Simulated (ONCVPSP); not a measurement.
# Tantalum: generating and testing an ONCV potential

Task: generate the file, and judge it by its errors in other configurations, its logarithmic derivatives, its ghosts and its cutoff.

The numbers are computed with ONCVPSP 4.0.1.1 (patched build) (PBE, scalar-relativistic, spin-unpolarised reference atom).

## (1) Starting point

The settings as typed:

```json
{
 "element": "tantalum (Ta, Z = 73)",
 "type": "optimised norm-conserving Vanderbilt (ONCV)",
 "frozen core": "[Kr] 4d10",
 "valence charge": "27",
 "reference configuration": "4f14 5s2 5p6 5d4 6s1",
 "partial waves": "5s+6s: rc 1.55 bohr, ncon 4, nbas 7, qcut 6.8 1/bohr, 2 projectors; 5p: rc 1.60 bohr, ncon 3, nbas 6, qcut 7.2 1/bohr, 3 projectors, debl 3.9 Ha; 5d: rc 2.55 bohr, ncon 4, nbas 9, qcut 6.1 1/bohr, 2 projectors, debl 0.8 Ha; 4f: rc 0.65 bohr, ncon 4, nbas 8, qcut 26.2 1/bohr, 2 projectors, debl 0.8 Ha",
 "local potential": "polynomial inside 0.45 bohr (lpopt 5, dvloc0 4 Ha)",
 "core correction": "Teter function, fcfact 1.5, rcfact 1.6"
}
```

## (2) Generating the potential

Contents of Ta.dat:

```
# ATOM AND REFERENCE CONFIGURATION
# atsym  z   nc   nv     iexc    psfile
  Ta 73.00    9    5        4      upf
#
#   n    l    f
    1    0    2.00
    2    0    2.00
    2    1    6.00
    3    0    2.00
    3    1    6.00
    3    2   10.00
    4    0    2.00
    4    1    6.00
    4    2   10.00
    4    3   14.00
    5    0    2.00
    5    1    6.00
    5    2    4.00
    6    0    1.00
#
# PSEUDOPOTENTIAL AND OPTIMIZATION
# lmax
    3
#
#   l,   rc,      ep,       ncon, nbas, qcut
    0    1.55    0.00    4    7    6.80
    1    1.60    0.00    3    6    7.20
    2    2.55    0.00    4    9    6.10
    3    0.65    0.00    4    8   26.20
#
# LOCAL POTENTIAL
# lloc, lpopt,  rc(5),   dvloc0
    4    5    0.45    4.00
#
# VANDERBILT-KLEINMAN-BYLANDER PROJECTORs
# l, nproj, debl
    0    2    2.50
    1    3    3.90
    2    2    0.80
    3    2    0.80
#
# MODEL CORE CHARGE
# icmod, fcfact, rcfact
    3    1.50    1.60
#
# LOG DERIVATIVE ANALYSIS
# epsh1, epsh2, depsh
   -4.00    5.00    0.02
#
# OUTPUT GRID
# rlmax, drl
    6.00    0.01
#
# TEST CONFIGURATIONS
# ncnf
    4
# nvcnf
#   n    l    f
    5
    4    3   14.00
    5    0    2.00
    5    1    6.00
    5    2    3.00
    6    0    2.00
#
    5
    4    3   14.00
    5    0    2.00
    5    1    6.00
    5    2    3.00
    6    0    1.00
#
    5
    4    3   14.00
    5    0    2.00
    5    1    6.00
    5    2    3.00
    6    0    0.00
#
    5
    4    3   14.00
    5    0    1.00
    5    1    6.00
    5    2    3.00
    6    0    2.00
#
```

Launch:

```bash
$ oncvpsp.x < Ta.dat > Ta.out
```

What the program wrote to Ta.out (without the consistency checks and plot data):

```text
ONCVPSP  (Optimized Norm-Conservinng Vanderbilt PSeudopotential)
scalar-relativistic version 4.0.1.1, modified

#   n    l    f        energy (Ha)
    1    0    2.00    -2.4758213E+03
    2    0    2.00    -4.2531521E+02
    2    1    6.00    -3.7267606E+02
    3    0    2.00    -9.7385456E+01
    3    1    6.00    -8.1731637E+01
    3    2   10.00    -6.3478608E+01
    4    0    2.00    -1.9806326E+01
    4    1    6.00    -1.4672208E+01
    4    2   10.00    -8.1033103E+00
    4    3   14.00    -8.4565975E-01
    5    0    2.00    -2.6209087E+00
    5    1    6.00    -1.3906759E+00
    5    2    4.00    -9.7190007E-02
    6    0    1.00    -1.8241977E-01

Reference configufation results
  iterations    31
  all-electron total energy (Ha)   -1.56044822D+04

Begin loop to  construct optimized pseudo wave functions
and semi-local pseudopoentials for all angular momenta

Calculating optimized projector #   1

 for l=   0

    Fraction of norm inside rc  0.889135
    Optimizing pswf for qcut=   6.80 a_B^-1,  ecut=  23.12 Ha
    Residual kinetic energy error=  1.52D-04 Ha

    Energy error per electron        Cutoff
         Ha          eV             Ha
         0.01000     0.27211       15.83
         0.00100     0.02721       19.96
         0.00010     0.00272       28.21
         0.00001     0.00027       53.09

Calculating optimized projector #   2

 for l=   0

    Fraction of norm inside rc  0.040099
    Optimizing pswf for qcut=   6.80 a_B^-1,  ecut=  23.12 Ha
    Residual kinetic energy error=  6.32D-05 Ha

    Energy error per electron        Cutoff
         Ha          eV             Ha
         0.01000     0.27211       12.41
         0.00100     0.02721       18.19
         0.00010     0.00272       22.37
         0.00001     0.00027       38.08

   Wellstate for l =  1  n =  7
     eigenvalue =   2.5093
     asymptotic potential =   3.0093
     half-point radius =  3.0771

   Wellstate for l =  1  n =  8
     eigenvalue =   6.4093
     asymptotic potential =   6.9093
     half-point radius =  2.8066

Calculating optimized projector #   1

 for l=   1

    Fraction of norm inside rc  0.776870
    Optimizing pswf for qcut=   7.20 a_B^-1,  ecut=  25.92 Ha
    Residual kinetic energy error=  2.16D-05 Ha

    Energy error per electron        Cutoff
         Ha          eV             Ha
         0.01000     0.27211        8.23
         0.00100     0.02721       18.48
         0.00010     0.00272       22.90
         0.00001     0.00027       44.55

Calculating optimized projector #   2

 for l=   1

    Fraction of norm inside rc  0.085746
    Optimizing pswf for qcut=   7.20 a_B^-1,  ecut=  25.92 Ha
    Residual kinetic energy error=  1.04D-04 Ha

    Energy error per electron        Cutoff
         Ha          eV             Ha
         0.01000     0.27211        9.34
         0.00100     0.02721       20.58
         0.00010     0.00272       26.61
         0.00001     0.00027       57.01

Calculating optimized projector #   3

 for l=   1

    Fraction of norm inside rc  0.099316
    Optimizing pswf for qcut=   7.20 a_B^-1,  ecut=  25.92 Ha
    Residual kinetic energy error=  4.99D-04 Ha

    Energy error per electron        Cutoff
         Ha          eV             Ha
         0.01000     0.27211       18.72
         0.00100     0.02721       24.15
         0.00010     0.00272       41.40
         0.00001     0.00027       66.79

   Wellstate for l =  2  n =  6
     eigenvalue =   0.7028
     asymptotic potential =   1.2028
     half-point radius =  4.1272

Calculating optimized projector #   1

 for l=   2

    Fraction of norm inside rc  0.647854
    Optimizing pswf for qcut=   6.10 a_B^-1,  ecut=  18.62 Ha
    Residual kinetic energy error=  1.42D-07 Ha

    Energy error per electron        Cutoff
         Ha          eV             Ha
         0.01000     0.27211        8.71
         0.00100     0.02721       11.61
         0.00010     0.00272       13.89
         0.00001     0.00027       15.79

Calculating optimized projector #   2

 for l=   2

    Fraction of norm inside rc  0.238836
    Optimizing pswf for qcut=   6.10 a_B^-1,  ecut=  18.62 Ha
    Residual kinetic energy error=  6.36D-07 Ha

    Energy error per electron        Cutoff
         Ha          eV             Ha
         0.01000     0.27211        9.37
         0.00100     0.02721       12.26
         0.00010     0.00272       14.63
         0.00001     0.00027       16.51

WARNING wellstate: negative energy specified for n= 5 l=  3
WARNING scattering state with energy  0.25000000
WARNING will be used for the first projector

   Wellstate for l =  3  n =  5
     eigenvalue =   0.2500
     asymptotic potential =   0.7500
     half-point radius = 11.3159

Calculating optimized projector #   1

 for l=   3

    Fraction of norm inside rc  0.610485
    Optimizing pswf for qcut=  26.20 a_B^-1,  ecut= 343.23 Ha
    Residual kinetic energy error=  1.33D-05 Ha

    Energy error per electron        Cutoff
         Ha          eV             Ha
         0.01000     0.27211      256.80
         0.00100     0.02721      292.83
         0.00010     0.00272      319.58
         0.00001     0.00027      372.44

Calculating optimized projector #   2

 for l=   3

    Fraction of norm inside rc  0.000555
    Optimizing pswf for qcut=  26.20 a_B^-1,  ecut= 343.23 Ha
    Residual kinetic energy error=  1.57D-08 Ha

    Energy error per electron        Cutoff
         Ha          eV             Ha
         0.01000     0.27211       69.79
         0.00100     0.02721      154.64
         0.00010     0.00272      215.27
         0.00001     0.00027      261.11

Construct Vanderbilt / Kleinmman-Bylander projectors

B matrix Hermiticity error, ll=   0
   1   2    2.9409E-04

  Orthonormal projector coefficients  3.9084E+01  2.7711E+00

B matrix Hermiticity error, ll=   1
   1   2   -5.7602E-04
   1   3    9.7189E-04
   2   3    3.4124E-04

  Orthonormal projector coefficients  3.9749E+01  4.8275E+00  7.4348E-01

B matrix Hermiticity error, ll=   2
   1   2    6.9789E-05

  Orthonormal projector coefficients -1.0181E+01  5.2365E+00

B matrix Hermiticity error, ll=   3
   1   2    3.6787E-05

  Orthonormal projector coefficients -2.9460E+01 -1.0037E+01

Model core correction analysis
  based on d2Exc/dn_idn_j

d2excae - all-electron derivatives

   -2.391473D-02   -1.156023D-02   -8.108476D-03   -2.335504D-03
   -8.251670D-04
   -1.156007D-02   -2.792126D-02   -2.418831D-02   -8.658426D-03
   -1.464193D-03
   -8.108370D-03   -2.418831D-02   -2.439147D-02   -1.224278D-02
   -2.521950D-03
   -2.335472D-03   -8.658394D-03   -1.224275D-02   -1.721264D-02
   -1.530575D-02
   -8.251299D-04   -1.464015D-03   -2.521384D-03   -1.530301D-02
   -2.580187D-02

d2excps - pseudofunction derivatives with no core correction

   -4.629977D-02   -1.640721D-02   -1.066116D-02   -2.347339D-03
   -1.346522D-03
   -1.640711D-02   -2.809987D-02   -2.448458D-02   -8.892839D-03
   -1.463314D-03
   -1.066110D-02   -2.448463D-02   -2.435217D-02   -1.236869D-02
   -2.560038D-03
   -2.347311D-03   -8.892824D-03   -1.236866D-02   -1.745457D-02
   -1.532182D-02
   -1.346499D-03   -1.463142D-03   -2.559477D-03   -1.531910D-02
   -2.576263D-02

rms 2nd derivative error    4.741592E-03

rmatch, rhocmatch    0.6826   41.5261

Teter function model core charge with specified parameters

d2excps - pseudofunction derivatives with core correction

   -3.870090D-02   -1.375267D-02   -9.179551D-03   -2.177074D-03
   -1.120859D-03
   -1.375259D-02   -2.499873D-02   -2.242682D-02   -8.564241D-03
   -1.277209D-03
   -9.179476D-03   -2.242680D-02   -2.296060D-02   -1.213987D-02
   -2.444522D-03
   -2.177041D-03   -8.564198D-03   -1.213982D-02   -1.741476D-02
   -1.530434D-02
   -1.120827D-03   -1.277026D-03   -2.443960D-03   -1.530162D-02
   -2.574800D-02

rms 2nd derivative error    3.147845E-03

Pseudoatom total energy -337.415752

Diagnostic tests using Vanderbilt-Kleinman-Bylander pseudopotentials
  1 or more projectors used as specified by nproj input data

   l    rcore       rmatch      e in        delta e   norm test  slope test

   0   1.5584160   1.6057329  -2.6209087  -0.0000083   1.0001556   1.0001550
   0   1.5584160   1.6057329  -0.1824198  -0.0000165   1.0001172   1.0003532

   1   1.6057329   1.6544864  -1.3906759  -0.0000059   1.0001571   1.0001737
   1   1.6057329   1.6544864   2.5093241   0.0001331   1.0004172   1.0004172
   1   1.6057329   1.6544864   6.4093241   0.0002965   1.0005488   1.0005488

   2   2.5604470   2.6381877  -0.0971900  -0.0000013   1.0000496   1.0000442
   2   2.5604470   2.6381877   0.7028100  -0.0000016   1.0001490   1.0001490

   3   0.6506961   0.6704526  -0.8456598   0.0002789   1.0005909   1.0003077
   3   0.6506961   0.6704526   0.2500000  -0.0001550   1.0009940   1.0009940

 Testing for bound ghosts
   n   l    E NL Schr. Eq   E Basis Diag.   E Cutoff

       0                      -62.504202     78.10  WARNING - GHOST(-)
   1   0       -2.620917       -2.620881     78.10
   2   0       -0.182436       -0.119504     78.10

       1                      -20.262869     86.45  WARNING - GHOST(-)
   2   1       -1.390682       -1.390597     86.45

       2                      -22.424609     67.58  WARNING - GHOST(-)
   3   2       -0.097191       -0.095580     67.58

   4   3       -0.845381       -0.813340    916.94

 Testing for highly-localized positive-energy ghosts
       l    <radius>/rc     E Basis Diag.   E Cutoff

       0        0.230878       -0.119504     78.10  WARNING - GHOST(+)

Test configuration 0

   n   l     f        eae           eps        diff
   1   0  2.0000-2475.82130121
   2   0  2.0000 -425.31521375
   2   1  6.0000 -372.67606001
   3   0  2.0000  -97.38545634
   3   1  6.0000  -81.73163657
   3   2 10.0000  -63.47860794
   4   0  2.0000  -19.80632628
   4   1  6.0000  -14.67220791
   4   2 10.0000   -8.10331034
   4   3 14.0000   -0.84565975   -0.84538082    2.79D-04
   5   0  2.0000   -2.62090868   -2.62091699   -8.32D-06
   5   1  6.0000   -1.39067586   -1.39068180   -5.94D-06
   5   2  4.0000   -0.09719001   -0.09719135   -1.34D-06
   6   0  1.0000   -0.18241977   -0.18243627   -1.65D-05

    Total energies and differences
      AE_ref= -1.56044822D+04  AE_tst= -1.56044822D+04  dif=  0.00D+00
      PS_ref= -3.37415752D+02  PS_tst= -3.37415752D+02  dif=  3.98D-13
      PSP excitation error= -3.98D-13

Test configuration 1

   n   l     f        eae           eps        diff
   1   0  2.0000-2475.88045401
   2   0  2.0000 -425.37754144
   2   1  6.0000 -372.73829328
   3   0  2.0000  -97.44699169
   3   1  6.0000  -81.79317025
   3   2 10.0000  -63.54042099
   4   0  2.0000  -19.86799041
   4   1  6.0000  -14.73402809
   4   2 10.0000   -8.16546463
   4   3 14.0000   -0.90786717   -0.90184303    6.02D-03
   5   0  2.0000   -2.68280139   -2.68110989    1.69D-03
   5   1  6.0000   -1.44789044   -1.44697425    9.16D-04
   5   2  3.0000   -0.13196212   -0.13174183    2.20D-04
   6   0  2.0000   -0.20000968   -0.19990173    1.08D-04

    Total energies and differences
      AE_ref= -1.56044822D+04  AE_tst= -1.56045591D+04  dif= -7.69D-02
      PS_ref= -3.37415752D+02  PS_tst= -3.37492703D+02  dif= -7.70D-02
      PSP excitation error=  2.89D-06

Test configuration 2

psatom: WARNING lschvkbb convergence error n,l,iter=   2   0  33
ea(ii),et,emin,emax -3.185877E-01 -3.243981E-01 -3.243981E-01 -3.243981E-01
run_config: WARNING for fully non-local PS atom, stg. 1
 WARNING no output for configuration 3

Test configuration 3

psatom: WARNING lschvkbb convergence error n,l,iter=   2   0  21
ea(ii),et,emin,emax -3.357459E-01 -3.462513E-01 -3.462513E-01 -3.462513E-01
run_config: WARNING for fully non-local PS atom, stg. 1
 WARNING no output for configuration 4

Test configuration 4

psatom: WARNING lschvkbb convergence error n,l,iter=   2   0  10
ea(ii),et,emin,emax -2.138412E-01 -2.194022E-01 -2.194022E-01 -2.194022E-01
run_config: WARNING for fully non-local PS atom, stg. 1
 WARNING no output for configuration 5
```

It took 8.6 s on 1 thread of Neoverse-N1, shared host.

The projector energies used in the f channel were -0.846, 0.250 Ha; the program set a typed value aside.

Partial waves on a coarse radial grid (AE all-electron, PS pseudo):

| r (bohr) | 4f AE | 4f PS |
| --- | --- | --- |
| 0.128 | 0.2841 | 0.1040 |
| 0.255 | 0.9262 | 0.7960 |
| 0.382 | 1.2415 | 1.3356 |
| 0.510 | 1.2416 | 1.2647 |
| 0.638 | 1.1028 | 1.1022 |
| 0.765 | 0.9316 | 0.9310 |
| 0.893 | 0.7675 | 0.7670 |
| 1.020 | 0.6262 | 0.6259 |
| 1.148 | 0.5074 | 0.5071 |
| 1.275 | 0.4109 | 0.4106 |
| 1.402 | 0.3325 | 0.3324 |
| 1.530 | 0.2689 | 0.2687 |
| 1.658 | 0.2177 | 0.2176 |
| 1.785 | 0.1769 | 0.1769 |
| 1.912 | 0.1441 | 0.1440 |
| 2.040 | 0.1174 | 0.1174 |
| 2.168 | 0.0959 | 0.0959 |
| 2.295 | 0.0787 | 0.0786 |
| 2.422 | 0.0647 | 0.0646 |
| 2.550 | 0.0532 | 0.0532 |
| 2.678 | 0.0438 | 0.0438 |
| 2.805 | 0.0362 | 0.0362 |
| 2.932 | 0.0300 | 0.0300 |
| 3.060 | 0.0248 | 0.0248 |
| 3.188 | 0.0206 | 0.0206 |
| 3.315 | 0.0171 | 0.0171 |

Densities times 4π (e/bohr³); a dash where the program caps the true core:

| r (bohr) | pseudo valence | true core | model core |
| --- | --- | --- | --- |
| 0.128 | 10.47 | – | 59.64 |
| 0.382 | 175.4 | 318 | 42.11 |
| 0.638 | 49.7 | 61.51 | 20.36 |
| 0.893 | 19.41 | 5.818 | 6.361 |
| 1.148 | 9.682 | 0.5077 | 1.107 |
| 1.402 | 4.781 | 0.0463 | 0.0701 |
| 1.658 | 2.251 | 0.004326 | 8.897e-05 |
| 1.912 | 1.114 | 0.0004263 | 0.0009522 |
| 2.168 | 0.6004 | 4.27e-05 | 2.07e-06 |
| 2.422 | 0.3593 | 4.476e-06 | 5.74e-05 |
| 2.678 | 0.2315 | 4.497e-07 | 1.796e-06 |
| 2.932 | 0.1573 | 3.492e-08 | 6.13e-06 |
| 3.188 | 0.1096 | 0 | 7.068e-07 |

## (3) The configuration tests of the same run

3 tests gave no usable energy difference (4f14 5s2 5p6 5d3 6s1; 4f14 5s2 5p6 5d3 6s0; 4f14 5s1 5p6 5d3 6s2).

Energies count from the reference configuration 4f14 5s2 5p6 5d4 6s1; the error is all-electron less pseudo.

| valence configuration | charge | ΔE all-electron (eV) | error AE − PS (meV) |
| --- | --- | --- | --- |
| 4f14 5s2 5p6 5d3 6s2 | 0 | -2.094 | +0.1 |

## (4) Scattering by logarithmic derivatives

Taken from the files of the generation run. The phase is arctan(r·R′/R) of the radial function R, unwrapped, with energies in Ha. A pole is an energy at which the radial function vanishes at the test radius. The pseudo phase is shifted by a multiple of π to meet the all-electron one at the reference energy. Levels narrower than the energy grid can be missing from the poles. The last column is the largest difference on the grid between −0.5 and +0.5 Ha.

| channel | radius (bohr) | reference (Ha) | poles AE | poles PS | window around the reference with phases within 0.05 rad (Ha) | largest difference near zero (rad) |
| --- | --- | --- | --- | --- | --- | --- |
| s | 1.58 | -0.18 | -1.73 | -1.73, -0.10 | below -0.1 | 3.141 |
| p | 1.63 | -1.39 | -0.12 | -0.12 | the whole range | 0.000 |
| d | 2.59 | -0.10 | 0.30, 3.66 | 0.30, 3.67 | the whole range | 0.000 |
| f | 0.66 | -0.85 | none | none | the whole range | 0.000 |

Phases (rad) along the scan:

| E (Ha) | s AE | s PS | p AE | p PS |
| --- | --- | --- | --- | --- |
| -3.98 | 0.741 | 0.740 | 1.140 | 1.140 |
| -3.50 | 0.007 | 0.006 | 1.040 | 1.040 |
| -3.02 | -0.954 | -0.954 | 0.849 | 0.849 |
| -2.54 | -1.339 | -1.339 | 0.406 | 0.406 |
| -2.06 | -1.502 | -1.502 | -0.476 | -0.475 |
| -1.58 | -1.597 | -1.597 | -1.092 | -1.092 |
| -1.10 | -1.665 | -1.665 | -1.351 | -1.351 |
| -0.62 | -1.723 | -1.723 | -1.483 | -1.483 |
| -0.14 | -1.782 | -1.782 | -1.567 | -1.567 |
| 0.34 | -1.848 | -4.989 | -1.632 | -1.632 |
| 0.82 | -1.933 | -5.074 | -1.688 | -1.688 |
| 1.30 | -2.056 | -5.196 | -1.746 | -1.746 |
| 1.78 | -2.259 | -5.396 | -1.812 | -1.812 |
| 2.26 | -2.632 | -5.761 | -1.899 | -1.899 |
| 2.74 | -3.243 | -6.362 | -2.030 | -2.030 |
| 3.22 | -3.809 | -6.931 | -2.261 | -2.261 |
| 3.70 | -4.131 | -7.259 | -2.728 | -2.728 |
| 4.18 | -4.306 | -7.438 | -3.461 | -3.461 |
| 4.66 | -4.411 | -7.546 | -3.986 | -3.986 |

## (5) Plane-wave cutoff and ghosts

From the same output: the cutoffs (Ha) at which the residual kinetic energy of the hardest occupied pseudo-wave falls to 1 and 0.1 mHa per electron are 293 Ha and 320 Ha.

The program's own ghost test: GHOST(-) flagged for s at -1700.8 eV, p at -551.4 eV, d at -610.2 eV; GHOST(+) flagged for s at -3.3 eV.

Cutoff (Ha) at which the first wave of each channel reaches a given error (Ha per electron):

| error | s | p | d | f |
| --- | --- | --- | --- | --- |
| 1.0e-02 | 15.8 | 8.2 | 8.7 | 256.8 |
| 3.2e-03 | 18.2 | 15.2 | 10.3 | 276.7 |
| 1.0e-03 | 20.0 | 18.5 | 11.6 | 292.8 |
| 3.2e-04 | 22.0 | 21.0 | 12.8 | 306.3 |
| 1.0e-04 | 28.2 | 22.9 | 13.9 | 319.6 |
| 3.2e-05 | 46.6 | 25.7 | 15.0 | 332.0 |
| 1.0e-05 | 53.1 | 44.5 | 15.8 | 372.4 |

## (6) Results

| quantity | value |
| --- | --- |
| cutoffs for 1 and 0.1 mHa per electron, occupied waves | 293 Ha and 320 Ha |
| bound ghosts | s at -1700.83 eV, p at -551.38 eV, d at -610.20 eV |
| GHOST(+) flags | s at -3 eV |
| largest test error (AE − PS) | +0.1 meV, for 4f14 5s2 5p6 5d3 6s2 (3 tests unsolved) |
| largest phase difference near zero energy, channels read | 3.141 rad |
| rms error of d²Exc/dn², without and with the model core | 4.74 and 3.15 mHa |
| projector energies reset by the program | f: -0.846, 0.250 Ha |

What this shows: It has a bound ghost (s, p, d), a state that the atom doesn't have, and that rules the file out. The worst unpolarised test, 4f14 5s2 5p6 5d3 6s2, is off by 0.1 meV on 2.1 eV; by total energies transferability rates as very good where solved. Atomic tests can pass in spite of a ghost, since they solve only for the levels asked. Of the tests 3 gave no usable energy difference, which is a warning in itself. The potential is very hard: the looser tolerance needs 293 Ha. At the looser tolerance the 4f wave is the slowest; 5s needs 20 Ha. Of the channels read, s scatters worst near zero energy, by up to 3.14 rad. A step near π is an extra or missing state, not a misfit of shape. The pseudo curves have a pole with no partner nearby in the atom's: s at -0.10 Ha. The program also flags highly localised states, GHOST(+) (s). These are tests on the free atom; a crystal test is still owed.
